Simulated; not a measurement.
# HfO2: the cell at several levels of theory, part 2 of 3

Plane waves.

**3. r2SCAN: cell and atoms**

Start: the result of step 2.

Input file input.yaml:

```yaml
crystal:
  lattice:
    - [5.1608841676, 0.0, -0.0050026672]
    - [0.0, 5.2119368214, 0.0]
    - [-0.892752069, 0.0, 5.2767739358]
  atoms:
    - { symbol: Hf, position: [0.275744311, 0.4571246299, 0.7083648825] }
    - { symbol: Hf, position: [0.724255689, 0.9571246299, 0.7916351175] }
    - { symbol: Hf, position: [0.724255689, 0.5428753701, 0.2916351175] }
    - { symbol: Hf, position: [0.275744311, 0.0428753701, 0.2083648825] }
    - { symbol: O, position: [0.4491506171, 0.7427916634, 0.9766595792] }
    - { symbol: O, position: [0.5508493829, 0.2427916634, 0.5233404208] }
    - { symbol: O, position: [0.5508493829, 0.2572083366, 0.0233404208] }
    - { symbol: O, position: [0.4491506171, 0.7572083366, 0.4766595792] }
    - { symbol: O, position: [0.0671677344, 0.3286976258, 0.3483734164] }
    - { symbol: O, position: [0.9328322656, 0.8286976258, 0.1516265836] }
    - { symbol: O, position: [0.9328322656, 0.6713023742, 0.6516265836] }
    - { symbol: O, position: [0.0671677344, 0.1713023742, 0.8483734164] }
kpoints:
  mp_grid: { grid: [4, 4, 4] }
hamiltonian:
  xc: r2scan
scf:
  occupations: { method: fermi_dirac, width: 0.02 }
relax:
  f_tol: 0.005
  cell: {}
```

The log of the run:

```text
Engine: dft, x86_64-unknown-linux-gnu
Pseudopotentials: kind: paw
Pseudopotential: Hf, paw, valence charge 26, recommended cutoff 500 eV (meta_gga), Hf.paw
Pseudopotential: O, paw, valence charge 6, recommended cutoff 500 eV (meta_gga), O.paw
Functional definition: r2SCAN
  parameter k0 = 0.174
  parameter k1 = 0.065
  parameter a1 = 4.9479
  exchange = r2scan_x(k0 = k0, k1 = k1, a1 = a1)
  correlation = r2scan_c
Crystal: 12 atoms, lattice volume = 141.912 Å³
Basis set: ecut = 500 eV, 3627 PW (Γ), exchange–correlation on 160×160×160 points (64 copies of the dense FFT grid, shifted against one another)
Bands: 92, of which v1, the nominal top of the filled ones, is band 76 counted from 1 (75 counted from 0)
Symmetry: 4 space group operations
Space group: P21/c (ITA 14), of the structure as read, at distance tolerance 5.2e-5 Å
k-points: 30 of 64
Non-local potential: Hf, projectors of the file, l = 0: 3, l = 1: 2, l = 2: 2, l = 3: 3
Non-local potential: O, projectors of the file, l = 0: 2, l = 1: 2, l = 2: 1
PAW form: soft (Blöchl's): semilocal exchange-correlation on the pseudo side does not see the compensation charge
PAW frozen core: Hf, regenerated for the run's functional (the file was generated under x = pbe(κ = 0.804, μ = 0.2195149727645171), c = pbe(β = 0.06672455060314922))
PAW frozen core: O, regenerated for the run's functional (the file was generated under x = pbe(κ = 0.804, μ = 0.2195149727645171), c = pbe(β = 0.06672455060314922))
PAW one-centre angular grid: Hf, 974 points (default); XC on 160 Gauss nodes
PAW one-centre angular grid: O, 302 points (default); XC on 160 Gauss nodes
Initial density: superposition of atomic densities (neutral atoms: chi_scale 0, normalization atom), corrected by the library's trained network
Initial wavefunctions: pseudopotential atomic-orbital guess
Functional: x = r2scan, c = r2scan; τ floored in thin density (d = 2e-4 eV/Å³)
SCF iter   1: F=—  HF=-67505.494930 eV  |F-HF|=—  |Δ(HF+E_count)|=         —  Δρ=1.04e-2  dr2=1.25e-1  dr2_τ=7.98e-1  ethr=1.77e-3  ⟨swp⟩=6.0  Hψ=8679  notcnv=0  defer=50
preconditioner: auto → Resta (q_TF=auto, 2.760 Å⁻¹)  ε∞=4.8  [insulator: Δε(μ)=4.709 eV  Ē_g=19.125 eV  σ=0.020 eV  W_gap=1.00  n_scr=52 (ndim 8)  ℏωp=37.4 eV  f_vac=0.082  D(μ)=0.00/eV (n_scr^D=0)  ε∞_Penn≈4.8]
SCF iter   2: F=—  HF=-67505.679379 eV  |F-HF|=—  |Δ(HF+E_count)|=   1.84e-1  Δρ=5.46e-3  dr2=3.13e-2  dr2_τ=5.24e-3  ethr=8.24e-5  ⟨swp⟩=2.0  Hψ=5580  notcnv=0  defer=360
SCF iter   3: F=—  HF=-67505.678150 eV  |F-HF|=—  |Δ(HF+E_count)|=   1.23e-3  Δρ=3.37e-3  dr2=6.90e-3  dr2_τ=1.58e-3  ethr=2.06e-5  ⟨swp⟩=2.0  Hψ=4080  notcnv=0  defer=240
automatic band count: iteration 3 solves 88 bands in place of 92: the levels show a gap, and the empty bands left out lie too high to hold charge; the band table lists the bands solved (type scf.n_extra_bands for more)
SCF iter   4: F=—  HF=-67505.679047 eV  |F-HF|=—  |Δ(HF+E_count)|=   8.97e-4  Δρ=8.26e-4  dr2=8.15e-4  dr2_τ=1.56e-4  ethr=4.54e-6  ⟨swp⟩=2.9  Hψ=5346  notcnv=0  defer=240
SCF iter   5: F=—  HF=-67505.679520 eV  |F-HF|=—  |Δ(HF+E_count)|=   4.73e-4  Δρ=1.82e-4  dr2=2.53e-5  dr2_τ=4.90e-6  ethr=5.36e-7  ⟨swp⟩=2.0  Hψ=4236  notcnv=0  defer=240
SCF iter   6: F=—  HF=-67505.678358 eV  |F-HF|=—  |Δ(HF+E_count)|=   1.16e-3  Δρ=8.59e-5  dr2=9.32e-6  dr2_τ=1.43e-6  ethr=1.66e-8  ⟨swp⟩=2.0  Hψ=4540  notcnv=0  defer=240
SCF iter   7: F=—  HF=-67505.678357 eV  |F-HF|=—  |Δ(HF+E_count)|=   7.89e-7  Δρ=1.83e-5  dr2=3.89e-7  dr2_τ=4.22e-8  ethr=6.13e-9  ⟨swp⟩=2.0  Hψ=4200  notcnv=0  defer=240
SCF iter   8: F=-67505.678357 eV  HF=-67505.678357 eV  |F-HF|=5.01e-8  |Δ(HF+E_count)|=   1.00e-7  Δρ=8.39e-6  dr2=9.16e-8  dr2_τ=6.45e-9  ethr=6.58e-11  ⟨swp⟩=4.7  Hψ=9654  notcnv=0
SCF 1 converged in 8 iterations: F = -67505.678357 eV  dr2 = 9.16e-8
relax step   1: F+E_penalty+E_count = -67505.67835722 eV  Δ(F+E_penalty+E_count) = +0.000e0 eV  max|allowed force component| = 7.778e-2 eV/Å  Δτ_max = 0.0000 Å  P = -5.494 GPa  Ω = 141.912 Å³  (8 SCF iters, dr2 threshold 1.00e-7 eV, accepted)
[... from here on, the SCF cycles and remarks between the steps are left out ...]
relax step   2: F+E_penalty+E_count = -67505.73260540 eV  Δ(F+E_penalty+E_count) = -5.425e-2 eV  max|allowed force component| = 3.397e-2 eV/Å  Δτ_max = 0.0046 Å  P = +1.596 GPa  Ω = 137.735 Å³  energy of the carried Pulay correction = +2.062e-3 eV  (7 SCF iters, dr2 threshold 1.20e-6 eV, accepted)
relax step   3: F+E_penalty+E_count = -67505.73677475 eV  Δ(F+E_penalty+E_count) = -4.169e-3 eV  max|allowed force component| = 2.837e-2 eV/Å  Δτ_max = 0.0039 Å  P = -0.006 GPa  Ω = 138.650 Å³  energy of the carried Pulay correction = +1.605e-3 eV  (6 SCF iters, dr2 threshold 1.20e-6 eV, accepted)
relax step   4: F+E_penalty+E_count = -67505.73706935 eV  Δ(F+E_penalty+E_count) = -2.946e-4 eV  max|allowed force component| = 3.399e-2 eV/Å  Δτ_max = 0.0078 Å  P = -0.031 GPa  Ω = 138.601 Å³  energy of the carried Pulay correction = +1.630e-3 eV  (6 SCF iters, dr2 threshold 1.83e-7 eV, accepted)
relax step   5: F+E_penalty+E_count = -67505.73732609 eV  Δ(F+E_penalty+E_count) = -2.567e-4 eV  max|allowed force component| = 2.954e-2 eV/Å  Δτ_max = 0.0059 Å  P = -0.217 GPa  Ω = 138.626 Å³  energy of the carried Pulay correction = +1.617e-3 eV  (6 SCF iters, dr2 threshold 2.03e-7 eV, accepted)
relax step   6: F+E_penalty+E_count = -67505.73835092 eV  Δ(F+E_penalty+E_count) = -1.025e-3 eV  max|allowed force component| = 1.548e-2 eV/Å  Δτ_max = 0.0220 Å  P = -0.021 GPa  Ω = 138.400 Å³  energy of the carried Pulay correction = +1.730e-3 eV  (6 SCF iters, dr2 threshold 5.79e-7 eV, accepted)
relax step   7: F+E_penalty+E_count = -67505.73842765 eV  Δ(F+E_penalty+E_count) = -7.673e-5 eV  max|allowed force component| = 4.549e-3 eV/Å  Δτ_max = 0.0013 Å  P = +0.004 GPa  Ω = 138.396 Å³  energy of the carried Pulay correction = +1.732e-3 eV  (6 SCF iters, dr2 threshold 1.80e-8 eV, accepted)
relax step   8: F+E_penalty+E_count = -67505.73649915 eV  Δ(F+E_penalty+E_count) = +1.928e-3 eV  max|allowed force component| = 4.639e-3 eV/Å  Δτ_max = 0.0000 Å  P = +0.019 GPa  Ω = 138.396 Å³  stress off target by 3.00e-2 GPa  SCF on the basis re-selected at this cell (its energy is not comparable with the rows above)  (7 SCF iters)
basis re-selected at this cell: Δ(F+E_penalty+E_count) = +1.928e-3 eV, ΔP = +0.015 GPa vs the last step (what re-selecting the basis moved, of the pressure what is left beyond the Pulay correction that the steps carried, after the strain that the cell walked since its last selection, with what the two solves' SCF thresholds leave and, on support functions, any second-order correction that the steps lacked; it is no measure of the basis error at this ecutwfc). This SCF's stress stands 3.00e-2 GPa from its target on what of the cell is left free (relax.cell.stress_tol is 5.00e-2 GPa) and its largest allowed force component is 4.64e-3 eV/Å (relax.f_tol is 5.00e-3 eV/Å): within both
SCF converged after 7 iterations
Free energy (F): -67505.736499 eV
Harris-Foulkes:  -67505.736499 eV  (|F-HF|=2.91e-11)
Internal energy: -67505.736499 eV  (E = F + TS)
E sigma→0 (E₀):  -67505.736499 eV
Fermi energy:    16.061391 eV
--- Per-component energies (eV) ---
  E_band       = -103.150876
  E_kinetic    = 3099.737013
  E_local      = -24601.857425  (includes V_loc(G=0)·N_el)
  E_nonlocal   = -4608.745801
  E_hartree    = 11261.089075
  E_xc         = -1723.876853
  E_vxc        = -2021.374800  (∫ρ·V_xc dr)
  E_paw        = -29087.697865  (= ΣΔE_a)
  E_vpaw       = 5395.983939  (= ΣTr[D̂ρ^β])
  E_aug_tail   = 0.008399  (compensation charges beyond the density's cutoff)
  E_vtau       = 110.919885  (kinetic-family band-sum trace: ∫τ·v_τ [+ j·A + Jᵃ·Aᵃ] dr)
  E_ewald      = -21845.423602
  E_core_change = 1.030560  (= ΣΔE_core)
  E_smearing   = -0.000000  (= −TS)
  E_closure    = -0.000000  (closes the sum)
  Σ components = -67505.736499   (vs F -67505.736499, Δ=0.00e0)
--- Forces (eV/Å), atoms counted from 1 ---
  atom   1  Hf     0.00463896     0.00036626     0.00284591
  atom   2  Hf    -0.00463896     0.00036626    -0.00284591
  atom   3  Hf    -0.00463896    -0.00036626    -0.00284591
  atom   4  Hf     0.00463896    -0.00036626     0.00284591
  atom   5  O      0.00060578    -0.00054346     0.00014517
  atom   6  O     -0.00060578    -0.00054346    -0.00014517
  atom   7  O     -0.00060578     0.00054346    -0.00014517
  atom   8  O      0.00060578     0.00054346     0.00014517
  atom   9  O     -0.00199120     0.00061637    -0.00005028
  atom  10  O      0.00199120     0.00061637     0.00005028
  atom  11  O      0.00199120    -0.00061637     0.00005028
  atom  12  O     -0.00199120    -0.00061637    -0.00005028
  max |Σ_I F_I| component: 1.73e-18 eV/Å
--- Stress (GPa, compression-positive) ---
        0.016405       0.000000      -0.016062
        0.000000       0.028464       0.000000
       -0.016066       0.000000       0.011064
  P = ⅓ Tr σ = 0.0186 GPa (0.186 kbar)
--- Band table (eV; the first three rows and the last of 30) ---
  k-point 0: bands = ["-48.1635", "-48.1427", "-48.1395", "-48.1389", "-16.5959", "-16.5637", "-16.5407", "-16.3374", "-16.2637", "-16.2203", "-16.1964", "-16.1576", "-16.1262", "-16.1247", "-16.0691", "-16.0166", "-5.3318", "-4.0388", "-3.8759", "-3.8648", "-3.3539", "-3.3401", "-3.2040", "-3.1087", "3.4678", "3.4792", "3.4821", "3.4821", "3.4889", "3.4913", "3.5018", "3.5021", "3.5046", "3.5072", "3.5095", "3.5129", "3.5132", "3.5136", "3.5180", "3.5199", "3.5263", "3.5266", "3.5311", "3.5331", "3.5333", "3.5426", "3.5436", "3.5533", "3.5576", "3.5743", "3.5834", "3.6117", "8.2523", "8.3386", "8.8812", "9.0446", "9.1342", "9.5070", "10.3004", "10.5756", "10.7436", "10.9443", "10.9763", "11.1515", "11.6801", "11.8203", "11.8446", "11.8910", "12.0765", "12.5926", "12.6193", "12.7409", "13.2114", "13.2410", "13.5568", "13.7617", "18.8046", "19.4158", "19.4860", "19.8384", "20.0179", "20.2104", "20.6310", "20.6777", "20.8415", "21.0242", "21.5813", "21.7468", "21.9649", "22.3268", "22.6863", "23.1817"]
[... 3 lines left out ...]
--- Relaxed structure (7 steps of the walk, 7 accepted, 1 SCFs on fresh bases) ---
  F+E_penalty+E_count = -67505.73649915 eV   max|allowed force component| = 4.639e-3 eV/Å   (the final SCF, on the basis selected at the relaxed cell)
  cell:  # Å, volume = 138.3964 Å³
    - [5.113864853078266, 8.569875322096677e-18, 0.004759026138048937]
    - [8.660165972357965e-18, 5.181407914291662, 5.689906673703883e-18]
    - [-0.8746903931171259, 4.2772909394632564e-18, 5.222278567113326]
  atoms:
    - { symbol: Hf, position: [0.27618922121535106, 0.45818281488588697, 0.7081931630504918] }
    - { symbol: Hf, position: [0.7238107787846491, 0.958182814885887, 0.7918068369495083] }
    - { symbol: Hf, position: [0.723810778784649, 0.5418171851141128, 0.291806836949508] }
    - { symbol: Hf, position: [0.276189221215351, 0.04181718511411282, 0.20819316305049193] }
    - { symbol: O, position: [0.4479259156181404, 0.7423207017719662, 0.9785125421345042] }
    - { symbol: O, position: [0.5520740843818597, 0.24232070177196618, 0.5214874578654954] }
    - { symbol: O, position: [0.5520740843818597, 0.25767929822803365, 0.021487457865495607] }
    - { symbol: O, position: [0.4479259156181404, 0.7576792982280335, 0.4785125421345045] }
    - { symbol: O, position: [0.0701456267699755, 0.3338701125659583, 0.34394834665417207] }
    - { symbol: O, position: [0.9298543732300246, 0.8338701125659578, 0.156051653345828] }
    - { symbol: O, position: [0.9298543732300245, 0.6661298874340416, 0.6560516533458282] }
    - { symbol: O, position: [0.07014562676997549, 0.1661298874340416, 0.843948346654172] }
```

It took 16 s on 1 × NVIDIA H100 80GB HBM3 with 2 threads of AMD EPYC 7R13 (Zen 3), shared host; peak host memory 1.3 GiB.

The steps:

```csv
step,energy change (meV/atom),largest force (eV/Å),pressure (GPa),volume (Å³/atom)
1,0.0,0.0778,-5.49,11.826
2,-4.5,0.0340,1.60,11.478
3,-4.9,0.0284,-0.01,11.554
4,-4.9,0.0340,-0.03,11.550
5,-4.9,0.0295,-0.22,11.552
6,-5.0,0.0155,-0.02,11.533
7,-5.0,0.0045,0.00,11.533
8,-4.8,0.0046,0.02,11.533
```

Step 8 solves the same cell on a plane-wave basis chosen anew, so the energy can jump there without a move.

The table lists every geometry solved, with passes on a fresh basis, whose energies don't compare exactly with the rows above.

```
                       before   after   change
                a (Å)   5.161   5.114  -0.91 %
                b (Å)   5.212   5.181  -0.59 %
                c (Å)   5.352   5.295  -1.06 %
                β (°)  99.658  99.455  -0.20 %
     volume (Å³/atom)  11.826  11.533  -2.48 %
shortest distance (Å)   2.052   2.041  -0.53 %
          space group  P2_1/c  P2_1/c     same
```

(Part 2 of 3 ends here.)
